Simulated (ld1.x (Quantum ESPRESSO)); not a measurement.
# A TM potential for O, from input to tests

Do these settings give a usable potential? It is generated, then checked for transferability, scattering, ghosts and hardness.

Method: ld1.x (Quantum ESPRESSO) 7.5, LDA (PW92), scalar-relativistic.

### Step 1. The atom and the settings

Typed settings, in words:

```json
{
 "element": "oxygen (O, Z = 8)",
 "type": "norm-conserving Troullier–Martins (Kleinman–Bylander form)",
 "frozen core": "[He]",
 "valence charge": "6",
 "reference configuration": "2s2 2p4",
 "partial waves": "2p (bound): rc 1.00 bohr; 3d channel at 0.15 Ry: rc 0.85 bohr; 2s (bound): rc 0.70 bohr",
 "local potential": "the s channel",
 "core correction": "a·sin(br)/r model core inside 0.35 bohr"
}
```

An earlier all-electron run gives the scale for the radii.

All-electron outer shells of the reference configuration (LDA (PW92), scalar-relativistic, ld1.x):

```json
{"shell": "1s", "level (eV)": "-510.87", "outermost node (bohr)": "–", "outermost maximum (bohr)": "0.13"}
{"shell": "2s", "level (eV)": "-23.75", "outermost node (bohr)": "0.28", "outermost maximum (bohr)": "0.88"}
{"shell": "2p", "level (eV)": "-9.20", "outermost node (bohr)": "–", "outermost maximum (bohr)": "0.82"}
```

### Step 2. Generation

O.in reads:

```
 &input
   title='O', zed=8., rel=1, dft='PW', iswitch=3,
   config='[He] 2s2 2p4 3d-2',
   nld=3, rlderiv=1.10, eminld=-4.0, emaxld=5.0, deld=0.02
 /
 &inputp
   pseudotype=2, tm=.true., lloc=0,
   nlcc=.true., rcore=0.35,
   file_pseudopw='O.UPF', file_wfcaegen='ae.wfc', file_wfcncgen='nc.wfc', file_beta='beta', file_chi='chi'
 /
3
2P  2  1   4.00   0.00  1.00  1.00  0.0
3D  3  2  -2.00   0.15  0.85  0.85  0.0
2S  1  0   2.00   0.00  0.70  0.70  0.0
 &test
   configts(1)='2s2 2p4'
 /
```

Command:

```
$ ld1.x < O.in > O.out
```

The output, O.out (without the banner and most projector matrices):

```text
     Program LD1 v.7.5
     --------------------------- All-electron run ----------------------------

     O
     scalar relativistic calculation

     atomic number is  8.00
     dft =PW   lsd =0 sic =0 latt =0  beta=0.20 tr2=1.0E-14
     Exchange-correlation= PW
                           (   1   4   0   0   0   0   0)
     mesh =1095 r(mesh) =  99.04343 a.u. xmin = -7.00 dx = 0.01250
     1 Ry =  13.60569312 eV, c = 137.03599908

     n l     nl                  e(Ry)          e(Ha)          e(eV)
     1 0     1S 1( 2.00)       -37.5480       -18.7740      -510.8670
     2 0     2S 1( 2.00)        -1.7458        -0.8729       -23.7535
     2 1     2P 1( 4.00)        -0.6760        -0.3380        -9.1976

     final scf error:  1.3E-15 reached in  28 iterations

     Etot =    -149.052510 Ry,     -74.526255 Ha,   -2027.962713 eV

     Ekin =     148.546932 Ry,      74.273466 Ha,    2021.083973 eV
     Encl =    -354.760019 Ry,    -177.380009 Ha,   -4826.755947 eV
     Eh   =      72.705171 Ry,      36.352585 Ha,     989.204239 eV
     Exc  =     -15.544594 Ry,      -7.772297 Ha,    -211.494978 eV

     normalization and overlap integrals

     s(1S/1S) =  1.000000  <r> =   0.2007  <r2> =    0.0544  r(max) =   0.1298
     s(2S/2S) =  1.000000  <r> =   1.1472  <r2> =    1.6041  r(max) =   0.8786
     s(2P/2P) =  1.000000  <r> =   1.2642  <r2> =    2.1308  r(max) =   0.8151

     ------------------------ End of All-electron run ------------------------

     --------------------- Generating NC pseudopotential ---------------------

      Generating local pot.: lloc=0, matching radius rcloc =   0.7000

      Computing core charge for nlcc:

       r > 0.35 : true rho core
       r < 0.35 : rho core = a sin(br)/r    a=  11.11  b=   7.30

      Integrated core pseudo-charge :   0.78

      Wfc   2P  rcut= 0.996  Using Troullier-Martins method

      Wfc   3D  rcut= 0.857  Using Troullier-Martins method

     ------------------- End of pseudopotential generation -------------------

     [... the all-electron block is printed once more ...]


     Computing logarithmic derivative in   1.09344
     Computing logarithmic derivative in   1.09344
     Computing the partial wave expansion
       no projector for channel:   0
     R is outside the sphere for l=    1 j= 0.00
     R is outside the sphere for l=    2 j= 0.00

     ---------------------- Testing the pseudopotential ----------------------

     O
     scalar relativistic calculation

     atomic number is  8.00   valence charge is  6.00
     dft =PW   lsd =0 sic =0 latt =0  beta=0.20 tr2=1.0E-14
     mesh =1095 r(mesh) =  99.04343 xmin = -7.00 dx = 0.01250

     n l     nl             e AE (Ry)        e PS (Ry)    De AE-PS (Ry)
     1 0     2S   1( 2.00)       -1.74585       -1.74587        0.00003
     2 1     2P   1( 4.00)       -0.67601       -0.67602        0.00001

     eps = 7.3E-15  iter = 21

     Etot =    -149.052510 Ry,     -74.526255 Ha,   -2027.962713 eV
     Etotps =   -33.236373 Ry,     -16.618187 Ha,    -452.203893 eV

     Ekin =      22.672383 Ry,      11.336191 Ha,     308.473480 eV
     Encl =     -64.421312 Ry,     -32.210656 Ha,    -876.496601 eV
     Ehrt =      27.244690 Ry,      13.622345 Ha,     370.682894 eV
     Ecxc =      -8.347527 Ry,      -4.173763 Ha,    -113.573886 eV
     (Ecc =      -1.614821 Ry,      -0.807411 Ha,     -21.970761 eV)
     Epseu=     -10.384607 Ry,      -5.192304 Ha,    -141.289780 eV

     ---------------------- End of pseudopotential test ----------------------
```

Run time: 0.78 s. Hardware: 1 thread of Neoverse-V2, shared host. This counts the later configuration tests of the new file too.

Partial waves on a coarse radial grid (AE all-electron, PS pseudo):

```tsv
r (bohr)	2s AE	2s PS	2p AE	2p PS
0.050	-0.3336	0.0459	0.0313	0.0154
0.100	-0.4223	0.0932	0.1038	0.0603
0.150	-0.3722	0.1433	0.1952	0.1307
0.200	-0.2485	0.1978	0.2922	0.2205
0.250	-0.0909	0.2579	0.3869	0.3220
0.300	0.0761	0.3247	0.4747	0.4270
0.350	0.2382	0.3987	0.5533	0.5274
0.400	0.3870	0.4792	0.6216	0.6169
0.450	0.5184	0.5638	0.6795	0.6912
0.500	0.6308	0.6489	0.7273	0.7489
0.550	0.7241	0.7293	0.7656	0.7904
0.600	0.7992	0.8001	0.7952	0.8180
0.650	0.8576	0.8576	0.8170	0.8346
0.700	0.9007	0.9007	0.8319	0.8435
0.750	0.9305	0.9305	0.8406	0.8470
0.800	0.9487	0.9487	0.8441	0.8469
0.850	0.9569	0.9569	0.8431	0.8440
0.900	0.9568	0.9568	0.8384	0.8385
0.950	0.9496	0.9496	0.8303	0.8303
1.000	0.9367	0.9367	0.8197	0.8197
1.050	0.9191	0.9191	0.8068	0.8068
1.100	0.8978	0.8978	0.7922	0.7922
1.150	0.8735	0.8735	0.7762	0.7762
1.200	0.8471	0.8471	0.7590	0.7590
1.250	0.8190	0.8190	0.7410	0.7410
1.300	0.7897	0.7897	0.7224	0.7224
```

### Step 3. Configuration tests

O.test.in reads:

```
 &input
   title='O', zed=8., rel=1, dft='PW', iswitch=2,
   config='[He] 2s2 2p4 3d-2'
 /
 &test
   file_pseudo='O.UPF', nconf=10,
   configts(1)='2s2 2p4',
   configts(2)='2s2 2p3',
   configts(3)='2s2 2p2',
   configts(4)='2s2 2p1',
   configts(5)='2s2 2p3.5',
   configts(6)='2s2 2p4.3',
   configts(7)='2s2 2p0',
   configts(8)='2s1 2p5',
   configts(9)='2s2 2p4', lsdts(9)=1,
   configts(10)='2s2 2p3', lsdts(10)=1
 /
```

Command:

```
$ ld1.x < O.test.in > O.test.out
```

O.test.out, the pseudopotential blocks:

```text
     ---------------------- Testing the pseudopotential ----------------------

     O
     scalar relativistic calculation

     atomic number is  8.00   valence charge is  6.00
     dft =PW   lsd =0 sic =0 latt =0  beta=0.20 tr2=1.0E-14
     mesh =1095 r(mesh) =  99.04343 xmin = -7.00 dx = 0.01250

     n l     nl             e AE (Ry)        e PS (Ry)    De AE-PS (Ry)
     1 0     2S   1( 2.00)       -1.74585       -1.74587        0.00003
     2 1     2P   1( 4.00)       -0.67601       -0.67602        0.00001

     eps = 7.6E-15  iter = 21

     Etot =    -149.052510 Ry,     -74.526255 Ha,   -2027.962713 eV
     Etotps =   -33.236373 Ry,     -16.618187 Ha,    -452.203893 eV

     Ekin =      22.672383 Ry,      11.336191 Ha,     308.473480 eV
     Encl =     -64.421312 Ry,     -32.210656 Ha,    -876.496600 eV
     Ehrt =      27.244690 Ry,      13.622345 Ha,     370.682894 eV
     Ecxc =      -8.347527 Ry,      -4.173763 Ha,    -113.573886 eV
     (Ecc =      -1.614821 Ry,      -0.807411 Ha,     -21.970761 eV)
     Epseu=     -10.384607 Ry,      -5.192304 Ha,    -141.289780 eV

     ---------------------- End of pseudopotential test ----------------------

     ---------------------- Testing the pseudopotential ----------------------

     O
     [...]
     n l     nl             e AE (Ry)        e PS (Ry)    De AE-PS (Ry)
     1 0     2S   1( 2.00)       -2.89585       -2.89614        0.00029
     2 1     2P   1( 3.00)       -1.80734       -1.80708       -0.00026

     eps = 4.3E-15  iter = 13

     Etot =    -147.833561 Ry,     -73.916780 Ha,   -2011.378058 eV
     Etotps =   -32.017415 Ry,     -16.008707 Ha,    -435.619117 eV
     dEtot_ae =       1.218950 Ry
     dEtot_ps =       1.218959 Ry,   Delta E=      -0.000009 Ry

     [...]
     ---------------------- End of pseudopotential test ----------------------

     ---------------------- Testing the pseudopotential ----------------------

     O
     [...]
     n l     nl             e AE (Ry)        e PS (Ry)    De AE-PS (Ry)
     1 0     2S   1( 2.00)       -4.26460       -4.26408       -0.00052
     2 1     2P   1( 2.00)       -3.18663       -3.18398       -0.00265

     eps = 3.7E-16  iter = 10

     Etot =    -145.355710 Ry,     -72.677855 Ha,   -1977.665183 eV
     Etotps =   -29.540633 Ry,     -14.770316 Ha,    -401.920786 eV
     dEtot_ae =       3.696800 Ry
     dEtot_ps =       3.695740 Ry,   Delta E=       0.001060 Ry

     [...]
     ---------------------- End of pseudopotential test ----------------------

     ---------------------- Testing the pseudopotential ----------------------

     O
     [...]
     n l     nl             e AE (Ry)        e PS (Ry)    De AE-PS (Ry)
     1 0     2S   1( 2.00)       -5.81439       -5.80967       -0.00472
     2 1     2P   1( 1.00)       -4.78075       -4.76990       -0.01086  !

     eps = 2.5E-15  iter = 11

     Etot =    -141.388937 Ry,     -70.694469 Ha,   -1923.694490 eV
     Etotps =   -25.579794 Ry,     -12.789897 Ha,    -348.030828 eV
     dEtot_ae =       7.663573 Ry
     dEtot_ps =       7.656579 Ry,   Delta E=       0.006994 Ry

     [...]
     ---------------------- End of pseudopotential test ----------------------

     ---------------------- Testing the pseudopotential ----------------------

     O
     [...]
     n l     nl             e AE (Ry)        e PS (Ry)    De AE-PS (Ry)
     1 0     2S   1( 2.00)       -2.29006       -2.29025        0.00020
     2 1     2P   1( 3.50)       -1.20771       -1.20770       -0.00001

     eps = 3.9E-15  iter = 17

     Etot =    -148.584619 Ry,     -74.292310 Ha,   -2021.596731 eV
     Etotps =   -32.768451 Ry,     -16.384226 Ha,    -445.837492 eV
     dEtot_ae =       0.467891 Ry
     dEtot_ps =       0.467922 Ry,   Delta E=      -0.000031 Ry

     [...]
     ---------------------- End of pseudopotential test ----------------------

     ---------------------- Testing the pseudopotential ----------------------

     O
     [...]
     n l     nl             e AE (Ry)        e PS (Ry)    De AE-PS (Ry)
     1 0     2S   1( 2.00)       -1.45412       -1.45405       -0.00007
     2 1     2P   1( 4.30)       -0.39409       -0.39408       -0.00001

     eps = 7.0E-15  iter = 15

     Etot =    -149.212254 Ry,     -74.606127 Ha,   -2030.136134 eV
     Etotps =   -33.396130 Ry,     -16.698065 Ha,    -454.377496 eV
     dEtot_ae =      -0.159743 Ry
     dEtot_ps =      -0.159757 Ry,   Delta E=       0.000013 Ry

     [...]
     ---------------------- End of pseudopotential test ----------------------

     ---------------------- Testing the pseudopotential ----------------------

     O
     [...]
     n l     nl             e AE (Ry)        e PS (Ry)    De AE-PS (Ry)
     1 0     2S   1( 2.00)       -7.51614       -7.49983       -0.01632  !
     2 1     2P   1( 0.00)       -6.56122       -6.53028       -0.03095  !

     eps = 2.4E-15  iter =  6

     Etot =    -135.732168 Ry,     -67.866084 Ha,   -1846.730222 eV
     Etotps =   -19.942469 Ry,      -9.971235 Ha,    -271.331116 eV
     dEtot_ae =      13.320342 Ry
     dEtot_ps =      13.293904 Ry,   Delta E=       0.026438 Ry

     [...]
     ---------------------- End of pseudopotential test ----------------------

     ---------------------- Testing the pseudopotential ----------------------

     O
     [...]
     n l     nl             e AE (Ry)        e PS (Ry)    De AE-PS (Ry)
     1 0     2S   1( 1.00)       -1.77955       -1.77831       -0.00124
     2 1     2P   1( 5.00)       -0.70534       -0.70553        0.00019

     eps = 4.3E-15  iter = 16

     Etot =    -147.980489 Ry,     -73.990245 Ha,   -2013.377122 eV
     Etotps =   -32.165052 Ry,     -16.082526 Ha,    -437.627828 eV
     dEtot_ae =       1.072021 Ry
     dEtot_ps =       1.071321 Ry,   Delta E=       0.000700 Ry

     [...]
     ---------------------- End of pseudopotential test ----------------------

     ---------------------- Testing the pseudopotential ----------------------

     O
     [...]
     n l     nl             e AE (Ry)        e PS (Ry)    De AE-PS (Ry)
     1 0     2S   1( 1.00)       -1.83396       -1.83718        0.00322
     2 1     2P   1( 3.00)       -0.76115       -0.76251        0.00136
     1 0     2S   2( 1.00)       -1.60666       -1.60251       -0.00415
     2 1     2P   2( 1.00)       -0.54438       -0.54225       -0.00213

     eps = 8.7E-15  iter = 20

     Etot =    -149.160770 Ry,     -74.580385 Ha,   -2029.435664 eV
     Etotps =   -33.346393 Ry,     -16.673196 Ha,    -453.700789 eV
     dEtot_ae =      -0.108260 Ry
     dEtot_ps =      -0.110020 Ry,   Delta E=       0.001760 Ry

     [...]
     ---------------------- End of pseudopotential test ----------------------

     ---------------------- Testing the pseudopotential ----------------------

     O
     [...]
     n l     nl             e AE (Ry)        e PS (Ry)    De AE-PS (Ry)
     1 0     2S   1( 1.00)       -3.02861       -3.03407        0.00546  !
     2 1     2P   1( 3.00)       -1.94261       -1.94423        0.00162
     1 0     2S   2( 1.00)       -2.61864       -2.61036       -0.00828  !
     2 1     2P   2( 0.00)       -1.52891       -1.52363       -0.00528  !

     eps = 9.1E-15  iter = 11

     Etot =    -148.139850 Ry,     -74.069925 Ha,   -2015.545345 eV
     Etotps =   -32.328869 Ry,     -16.164435 Ha,    -439.856674 eV
     dEtot_ae =       0.912660 Ry
     dEtot_ps =       0.907504 Ry,   Delta E=       0.005156 Ry

     [...]
     ---------------------- End of pseudopotential test ----------------------
```

The tests as a table, with energies relative to 2s2 2p4. Spin-polarised rows fill open shells by Hund's rule and count from the unpolarised reference.

| valence configuration | charge | ΔE all-electron (eV) | error AE − PS (meV) |
| --- | --- | --- | --- |
| 2s2 2p3 | +1 | 16.585 | -0.1 |
| 2s2 2p2 | +2 | 50.298 | +14 |
| 2s2 2p1 | +3 | 104.268 | +95 |
| 2s2 2p3.5 | +0.5 | 6.366 | -0.4 |
| 2s2 2p4.3 | -0.3 | -2.173 | +0.2 |
| 2s2 2p0 | +4 | 181.232 | +360 |
| 2s1 2p5 | 0 | 14.586 | +9.5 |
| 2s2 2p4 (spin-polarised) | 0 | -1.473 | +24 |
| 2s2 2p3 (spin-polarised) | +1 | 12.417 | +70 |

### Step 4. Scattering by logarithmic derivatives

Taken from the files of the generation run. The phase is arctan(r·u′/u) with u = r·R, unwrapped, with energies in Ry. A pole is an energy at which the radial function vanishes at the test radius. The pseudo phase is shifted by a multiple of π to meet the all-electron one at the reference energy. Levels narrower than the energy grid can be missing from the poles. The last column is the largest difference on the grid between −1 and +1 Ry.

```tsv
channel	radius (bohr)	reference (Ry)	poles AE	poles PS	window around the reference with phases within 0.05 rad (Ry)	largest difference near zero (rad)
s	1.09	-1.75	4.91	4.80	the whole range	0.001
p	1.09	-0.68	4.02	4.10	the whole range	0.001
d	1.09	0.15	none	none	the whole range	0.000
```

Phases (rad) along the scan:

```tsv
E (Ry)	s AE	s PS	p AE	p PS
-4.00	0.625	0.623	0.959	0.960
-3.52	0.461	0.460	0.890	0.891
-3.04	0.248	0.247	0.799	0.800
-2.56	-0.014	-0.014	0.674	0.676
-2.08	-0.300	-0.300	0.500	0.501
-1.60	-0.569	-0.569	0.255	0.256
-1.12	-0.791	-0.791	-0.065	-0.064
-0.64	-0.963	-0.964	-0.416	-0.416
-0.16	-1.093	-1.094	-0.728	-0.727
0.32	-1.192	-1.194	-0.962	-0.961
0.80	-1.270	-1.271	-1.130	-1.129
1.28	-1.331	-1.333	-1.251	-1.249
1.76	-1.381	-1.383	-1.340	-1.338
2.24	-1.423	-1.425	-1.409	-1.406
2.72	-1.458	-1.461	-1.464	-1.460
3.20	-1.488	-1.491	-1.509	-1.505
3.68	-1.515	-1.518	-1.547	-1.542
4.16	-1.538	-1.542	-1.580	-1.575
4.64	-1.560	-1.564	-1.609	-1.603
```

### Step 5. Plane-wave convergence, by spherical Bessel functions

A separate test, outside the generator: the pseudo-atom's Hamiltonian at the reference potential is diagonalised in spherical Bessel functions j_l(qr) that vanish at 20 bohr, with q² up to the cutoff.

All-electron valence levels (Ry): 2p -0.6760, 2s -1.7458. The lowest levels of each channel (Ry) by cutoff; the last column sums, over occupied levels, occupation times the distance from the level at 400 Ry. A positive value at high cutoff is not a bound level.

```tsv
cutoff (Ry)	p #1	d #1	s #1	f #1	Σ f·Δε (mRy)
8	-0.0613	0.0797	-1.5398	0.1208	2871.0
21	-0.2665	0.0797	-1.5788	0.1208	1972.1
45	-0.5295	0.0797	-1.7035	0.1208	670.7
80	-0.6586	0.0797	-1.7414	0.1208	78.5
120	-0.6755	0.0797	-1.7423	0.1208	9.3
140	-0.6756	0.0797	-1.7435	0.1208	6.2
200	-0.6759	0.0797	-1.7456	0.1208	0.9
260	-0.6760	0.0797	-1.7457	0.1208	0.3
400	-0.6760	0.0797	-1.7459	0.1208	0.0
```

The sum stays within 10 mRy from 120 Ry and within 1 mRy from 200 Ry. The sum leaves out empty levels, which can need more. Ghost test: no level below the all-electron spectrum of its channel (p, d, s, f tested).

### Step 6. Outcome

```
                                                quantity                  value
               cutoffs for 10 and 1 mRy, occupied levels      120 Ry and 200 Ry
                                            bound ghosts             none found
         largest test error (AE − PS), unpolarised tests  +360 meV, for 2s2 2p0
largest phase difference near zero energy, channels read              0.001 rad
```

**Reading.** The worst unpolarised test, 2s2 2p0, is off by 360 meV on 181.2 eV; by total energies transferability rates as fair for so large an energy. That test lies far up in energy; among those under 40 eV, nearer to bonding, the largest error is 9.5 meV. It counts as hard, with 120 Ry needed at the looser tolerance. The slowest occupied level is 2s: taken alone it needs 180 Ry to come within 1 mRy, against 120 Ry for 2p. The Bessel-basis test finds no level below the valence levels. Near zero energy the phases of the channels with partial waves agree within 0.001 rad. These are tests on the free atom; a crystal test is still owed.
